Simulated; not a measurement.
# PdS2: properties of a relaxed candidate, part 3 of 3

The task, for PdS2: see whether it has a gap, which orbitals make up the states near it and how charge is shared, tighten the relaxation, compute its phonons and see how the gap depends on the functional.

DFT PBE, scalar-relativistic, plane waves, PAW. Earlier steps stand in the parts before.

### 9 Level of theory: r2SCAN

input.yaml

```yaml
crystal:
  lattice:
    - [3.5525421598, 0.0, 0.0]
    - [-1.7762710799, 3.0765917584, 0.0]
    - [0.0, 0.0, 29.59946636]
  atoms:
    - { symbol: Pd, position: [0.0, 0.0, 0.2871673393] }
    - { symbol: S, position: [0.3333333333, 0.6666666667, 0.2452477651] }
    - { symbol: S, position: [0.6666666667, 0.3333333333, 0.3290869136] }
  periodic: [true, true, false]
basis:
  ecutwfc: 500
kpoints:
  mp_grid: { grid: [12, 12, 1] }
  band_path:
    path:
      - [0.0, 0.0, 0.0]
      - [0.5, 0.0, 0.0]
      - [0.33333333, 0.33333333, 0.0]
      - [0.0, 0.0, 0.0]
    npoints: 14
hamiltonian:
  xc: r2scan
scf:
  occupations: { method: gaussian, width: 0.02 }
  n_extra_bands: 7
output:
  forces: true
  stress: true
  eigenvalues: true
  populations: true
  dos: { projected: true, de: 0.02, nscf_kmesh: { grid: [18, 18, 1] } }
  bader: true
  write_density: true
  write_potential: true
  elf: true
  volumetric_format: npy
```

Launch:

```
dft run input.yaml --threads 1 --pin off --max-ram 2048MiB --backend cpu --events-out ev --progress --plain --runs-dir out
```

The log of the run:

```text
Warning: RAYON_NUM_THREADS=1 ignored (pool sized by the plan → 1); use --threads N
scf.n_extra_bands = 7 over 15 filled bands (N_el = 30.0): the run solves 22 bands
Engine: dft, x86_64-unknown-linux-gnu
Pseudopotentials: kind: paw
Pseudopotential: Pd, paw, valence charge 18, recommended cutoff 500 eV (meta_gga), Pd.paw
Pseudopotential: S, paw, valence charge 6, recommended cutoff 500 eV (meta_gga), S.paw
Functional definition: r2SCAN
  parameter k0 = 0.174
  parameter k1 = 0.065
  parameter a1 = 4.9479
  exchange = r2scan_x(k0 = k0, k1 = k1, a1 = a1)
  correlation = r2scan_c
Crystal: 3 atoms, lattice volume = 323.514 Å³
Basis set: ecut = 500 eV, 8291 PW (Γ), exchange–correlation on 108×108×864 points (64 copies of the dense FFT grid, shifted against one another)
Bands: 22, of which v1, the nominal top of the filled ones, is band 15 counted from 1 (14 counted from 0)
Symmetry: 12 space group operations
Space group: P-3m1 (ITA 164), of the structure as read, at distance tolerance 6.9e-5 Å
k-points: 19 of 144
Non-local potential: Pd, projectors of the file, l = 0: 2, l = 1: 2, l = 2: 2, l = 3: 1
Non-local potential: S, projectors of the file, l = 0: 2, l = 1: 2, l = 2: 2
PAW form: soft (Blöchl's): semilocal exchange-correlation on the pseudo side does not see the compensation charge
PAW frozen core: Pd, regenerated for the run's functional (the file was generated under x = pbe(κ = 0.804, μ = 0.2195149727645171), c = pbe(β = 0.06672455060314922))
PAW frozen core: S, regenerated for the run's functional (the file was generated under x = pbe(κ = 0.804, μ = 0.2195149727645171), c = pbe(β = 0.06672455060314922))
PAW one-centre angular grid: Pd, 590 points (default); XC on 160 Gauss nodes
PAW one-centre angular grid: S, 302 points (default); XC on 160 Gauss nodes
Initial density: superposition of atomic densities (neutral atoms: chi_scale 0, normalization atom), corrected by the library's trained network
Initial wavefunctions: pseudopotential atomic-orbital guess
Functional: x = r2scan, c = r2scan; τ floored in thin density (d = 2e-4 eV/Å³)
SCF iter   1: F=—  HF=-8797.982318 eV  |F-HF|=—  |Δ(HF+E_count)|=         —  Δρ=3.75e-3  dr2=1.75e-2  dr2_τ=5.98e-2  ethr=1.77e-3  ⟨swp⟩=14.9  Hψ=4037  notcnv=0
preconditioner: auto → none  [insulator: Δε(μ)=1.354 eV  Ē_g=11.226 eV  σ=0.020 eV  W_gap=1.00  n_scr=16 (ndim 8)  ℏωp=9.7 eV  f_vac=0.788  D(μ)=0.00/eV (n_scr^D=0)  ε∞_Penn≈1.7]
SCF iter   2: F=—  HF=-8798.022223 eV  |F-HF|=—  |Δ(HF+E_count)|=   3.99e-2  Δρ=2.06e-3  dr2=4.41e-3  dr2_τ=3.88e-4  ethr=5.82e-5  ⟨swp⟩=4.9  Hψ=1225  notcnv=0  defer=51
SCF iter   3: F=—  HF=-8798.024224 eV  |F-HF|=—  |Δ(HF+E_count)|=   2.00e-3  Δρ=1.26e-3  dr2=6.51e-3  dr2_τ=5.01e-4  ethr=1.47e-5  ⟨swp⟩=3.0  Hψ=880  notcnv=0  defer=51
SCF iter   4: F=—  HF=-8798.023662 eV  |F-HF|=—  |Δ(HF+E_count)|=   5.62e-4  Δρ=6.32e-4  dr2=2.16e-3  dr2_τ=9.67e-5  ethr=1.47e-5  ⟨swp⟩=3.3  Hψ=807  notcnv=0  defer=51
SCF iter   5: F=—  HF=-8798.023368 eV  |F-HF|=—  |Δ(HF+E_count)|=   2.94e-4  Δρ=1.95e-4  dr2=1.60e-4  dr2_τ=2.21e-6  ethr=7.19e-6  ⟨swp⟩=2.8  Hψ=583  notcnv=0  defer=51
SCF iter   6: F=—  HF=-8798.023376 eV  |F-HF|=—  |Δ(HF+E_count)|=   8.18e-6  Δρ=3.61e-5  dr2=2.18e-6  dr2_τ=7.34e-7  ethr=5.33e-7  ⟨swp⟩=2.8  Hψ=746  notcnv=0  defer=51
SCF iter   7: F=—  HF=-8798.023447 eV  |F-HF|=—  |Δ(HF+E_count)|=   7.12e-5  Δρ=7.96e-6  dr2=2.09e-7  dr2_τ=1.69e-8  ethr=7.27e-9  ⟨swp⟩=3.5  Hψ=888  notcnv=0  defer=51
SCF iter   8: F=-8798.023447 eV  HF=-8798.023447 eV  |F-HF|=5.15e-9  |Δ(HF+E_count)|=   1.29e-8  Δρ=2.01e-6  dr2=3.65e-9  dr2_τ=6.97e-10  ethr=3.33e-10  ⟨swp⟩=25.7  Hψ=4606  notcnv=0
SCF 1 converged in 8 iterations: F = -8798.023447 eV  dr2 = 3.65e-9
NSCF: frozen V_eff on 43 k-points
NSCF: frozen V_eff on 37 k-points
WARN: The output density's exchange-correlation potential varies sharply where the density is thin. Do not read a vacuum level from v_tot or v_xc, or from such a field of the output density. On a cell that repeats whose density bears no net charge and no dipole along the vacuum's axis use v_es (v_loc + v_h of the components); under efield.dipole_correction with no amplitude use v_es + v_field, which holds any external_charges[].barrier, or the levels of the report's work_function block, which leave it out; under a non-zero efield.amplitude the vacuum is tilted and has no level; on a cell that repeats and bears such a dipole with no correction it is tilted too, and efield.dipole_correction with no amplitude gives each side of its ramp a level where efield: is served; in a cell that repeats whose density bears a net charge (total_charge, or a fill off its count) it is curved and has none; of a slab under crystal.periodic whose density bears no net charge use v_es, which has a level on each side, short of where the two are joined; of another it falls or rises all the way out and has none; of a slab beside external_charges read slab_vacuum_level instead, which it has where they leave it neutral. The grid or the basis barely resolves most such structure, and the values can differ between equally converged runs; as a rule a tighter scf.convergence.dr2_threshold does not remove it. Where the density itself ripples (under the LDA too) a higher basis.ecutwfc lessens it. The files hold the spikes' plane waves up to the density's cutoff. Files: v_tot_of_output_density and the like, and their columns of v_z.tsv (output.write_potential); v_xc_of_output_density and the like, and their columns of v_comp_z.tsv (output.write_potential_components). Measured: with its Gaussian average of σ = 0.25 Å subtracted twice, the exchange-correlation potential is over 0.1 eV at 15512 of the grid points where the equally averaged density (valence and model cores) is under 1e-3 e/Å³, and 0.397 eV at the most among them, at an averaged density of 1.1e-9 e/Å³. The input density's (outcome.potential() and, of a run that writes arrays, v_tot and v_xc) is over 0.1 eV, so measured, at 348 points of its own thin density, 0.269 eV at the most. See output.write_potential in the manual, Limitations
SCF converged after 8 iterations
Free energy (F): -8798.023447 eV
Harris-Foulkes:  -8798.023447 eV  (|F-HF|=5.15e-9)
Internal energy: -8798.023447 eV  (E = F + TS)
E sigma→0 (E₀):  -8798.023447 eV
Fermi energy:    -5.945175 eV
--- Per-component energies (eV) ---
  E_band       = -791.207755
  E_kinetic    = 722.110018
  E_local      = -49968.237901  (includes V_loc(G=0)·N_el)
  E_nonlocal   = 271.924431
  E_hartree    = 24465.044801
  E_xc         = -341.867226
  E_vxc        = -419.562284  (∫ρ·V_xc dr)
  E_paw        = -4988.535623  (= ΣΔE_a)
  E_vpaw       = -353.914773  (= ΣTr[D̂ρ^β])
  E_aug_tail   = 0.000113  (compensation charges beyond the density's cutoff)
  E_vtau       = 26.381117  (kinetic-family band-sum trace: ∫τ·v_τ [+ j·A + Jᵃ·Aᵃ] dr)
  E_ewald      = 21042.209560
  E_core_change = -0.671620  (= ΣΔE_core)
  E_smearing   = -0.000000  (= −TS)
  E_closure    = 0.000000  (closes the sum)
  Σ components = -8798.023447   (vs F -8798.023447, Δ=0.00e0)
--- Forces (eV/Å), atoms counted from 1 ---
  atom   1  Pd    -0.00000000     0.00000000     0.00000000
  atom   2  S      0.00000000    -0.00000000     0.07869503
  atom   3  S      0.00000000     0.00000000    -0.07869503
  max |Σ_I F_I| component: 2.31e-18 eV/Å
--- 2D stress c σ (N/m, compression-positive) ---
       -1.279223       0.000000       0.000000
        0.000000      -1.279223       0.000000
        0.000000       0.000000       0.000000
  P = ½ c Tr σ = -1.2792 N/m
--- Band table (eV; the first three rows and the last of 19) ---
  k-point 0: bands = ["-94.1010", "-58.9662", "-58.9662", "-58.8778", "-20.6518", "-18.7827", "-11.9102", "-11.9102", "-11.6632", "-9.7258", "-9.7258", "-7.5885", "-7.1527", "-6.6494", "-6.6494", "-3.9156", "-3.9156", "-0.2501 (-0.2556°)", "-0.0799 (-0.0986°)", "0.3678", "0.5526", "0.8164"]
  k-point 1: bands = ["-94.1009", "-58.9674", "-58.9665", "-58.8776", "-20.5747", "-18.7899", "-11.9126", "-11.8624", "-11.5873", "-9.8079", "-9.7728", "-7.7646", "-7.0318", "-6.7380", "-6.6607", "-4.2701", "-4.0018", "-0.1000 (-0.1075°)", "0.0478 (0.0247°)", "0.6641", "0.6936", "0.9819"]
  k-point 2: bands = ["-94.1008", "-58.9710", "-58.9674", "-58.8771", "-20.3538", "-18.8111", "-11.8973", "-11.7348", "-11.3691", "-10.0828", "-9.8695", "-8.1794", "-6.9586", "-6.7652", "-6.7618", "-4.9636", "-4.1618", "0.2740 (0.2635°)", "0.3694 (0.3474°)", "1.0559", "1.1150", "1.3568"]
  k-point 18: bands = ["-94.1000", "-58.9796", "-58.9796", "-58.8748", "-18.9663", "-18.9663", "-11.5778", "-11.5778", "-11.0447", "-10.1449", "-10.1449", "-9.3780", "-8.7158", "-7.7523", "-7.7523", "-4.9073", "-4.9073", "1.7221", "3.0874", "3.0874", "3.6715", "3.7822"]
  ° read free of the cell's end (the report's vacuum.weakly_bound_levels)
--- Löwdin populations: 3 sites ---
  site symbol       q [e]
     0     Pd     16.7715
     1      S      6.4780
     2      S      6.4780
  spilling = 0.009086 (of n_electrons = 30.000000)
--- Bader charges: 3 sites ---
  site symbol  charge [e]  shift [e]
     0     Pd      0.6046     0.0156
     1      S     -0.3023     0.0078
     2      S     -0.3023     0.0078
  estimated error of the sums over rays = 4.4e-4 e
```

Run time: 94 s. Hardware: 1 thread of Intel Xeon Platinum 8488C (Sapphire Rapids), shared host; peak memory 1.2 GiB.

Site by site:

```csv
atom,Löwdin electrons,Bader charge (e),Bader volume (Å³)
Pd1,16.77,+0.60,14.2
S2,6.48,-0.30,25.5
S3,6.48,-0.30,25.5
```

The Löwdin counts miss 0.27 of the 30 electrons, which the atomic orbitals do not span, so they are no charges.

From bands.tsv, the levels nearest the gap at the path's corners, in eV from the valence-band top:

```tsv
point	band 12	band 13	band 14	band 15	band 16	band 17	band 18	band 19
Γ	-0.94	-0.50	0.00	0.00	2.73	2.73	6.40	6.57
M	-2.49	-1.75	-1.74	-1.26	2.25	2.53	6.78	7.67
K	-2.73	-2.07	-1.10	-1.10	1.74	1.74	8.37	9.74
Γ	-0.94	-0.50	0.00	0.00	2.73	2.73	6.40	6.57
```

Highest filled and lowest empty level along the path:

```
distance (1/Å)  highest filled (eV)  lowest empty (eV)
          0.00                 0.00               2.73
          0.29                -0.07               1.88
          0.58                -0.32               1.51
          0.88                -1.03               2.14
          1.11                -1.25               2.25
          1.27                -1.09               2.01
          1.44                -0.99               1.67
          1.61                -1.10               1.74
          1.95                -0.41               1.52
          2.28                -0.01               1.70
          2.62                -0.01               2.40
```

States per cell in windows of 1 eV, from dos.tsv and pdos.tsv (zero at the valence-band top):

```
from  to  total  Pd 4d  S 3p
  -5  -4   3.32   1.77  1.41
  -4  -3   3.97   2.54  1.27
  -3  -2   2.27   1.44  0.75
  -2  -1   2.83   0.88  1.83
  -1   0   3.12   0.55  2.51
   0   1   0.09   0.00  0.09
   1   2   1.79   0.52  1.16
   2   3   2.21   0.60  1.53
   3   4   0.00   0.00  0.00
   4   5   0.00   0.00  0.00
   5   6   0.00   0.00  0.00
   6   7   0.68   0.00  0.01
```

A further 14 or so states lie below the table's range.

Density in a lattice plane of the grid's cell (edges 3.55 and 29.60 Å, at 0.000 of the third edge), which holds Pd.

Ten even steps from ' ' (0.00 e/Å³) to '@' (10.92 e/Å³):
```
            
            
            
            
            
            
            
            
            
            
            
            
            
@@--      --
            
            
            
            
            
            
```
Columns run along the first of these edges and rows up along the second, over one cell in 6 and 20 even steps from the bottom left corner. Atoms in the plane (fractional): Pd at (0.00, 0.29).

ELF in the same plane.

Ten even steps from ' ' (0.00) to '@' (0.73):
```
            
            
            
            
            
            
            
            
            
            
            
      ..    
  ..##@@##..
****::==::**
--::%%@@%%::
    --**--  
            
            
            
            
```
Columns run along the first of these edges and rows up along the second, over one cell in 6 and 20 even steps from the bottom left corner. Atoms in the plane (fractional): Pd at (0.00, 0.29).

Both are smooth fields of the valence electrons: close to the nuclei they are not physical.

Maxima of ELF outside the ion cores: 0.94 beside S, off the lines to its neighbours, 0.9 Å from S; 0.88 in the shell around S, 0.8 Å from S.

### 10 Comparison of the levels of theory

```csv
level,gap (eV),pressure (GPa),CPU time,against the first
PBE,1.25,n/a,55 s,× 1
r2SCAN,1.41,n/a,94 s,× 1.7
```

All at the geometry relaxed with the first.

### 11 Results

This closing draws on all 3 parts.

| quantity | value |
| --- | --- |
| gap | 1.25 eV, indirect on the path |
| Bader charges | Pd +0.53, S -0.27 e |
| optical modes at Γ (without the LO field) | 264 to 329 cm⁻¹ |
| gap (r2SCAN) | 1.41 eV, indirect on the path |
| Bader charges (r2SCAN) | Pd +0.60, S -0.30 e |

The gap is 1.25 eV, with the valence top at Γ and the conduction bottom between Γ and M on the path. Of the projected weight, the top eV of the valence band is S 3p (80 %), and the lowest eV of the conduction band S 3p (69 %) and Pd 4d (28 %). By Bader's charges (0.5 e at most) the bonding is polar. No zone-centre mode is imaginary. That tests stability at Γ alone. The gap runs from 1.25 eV with PBE to 1.41 eV with r2SCAN.
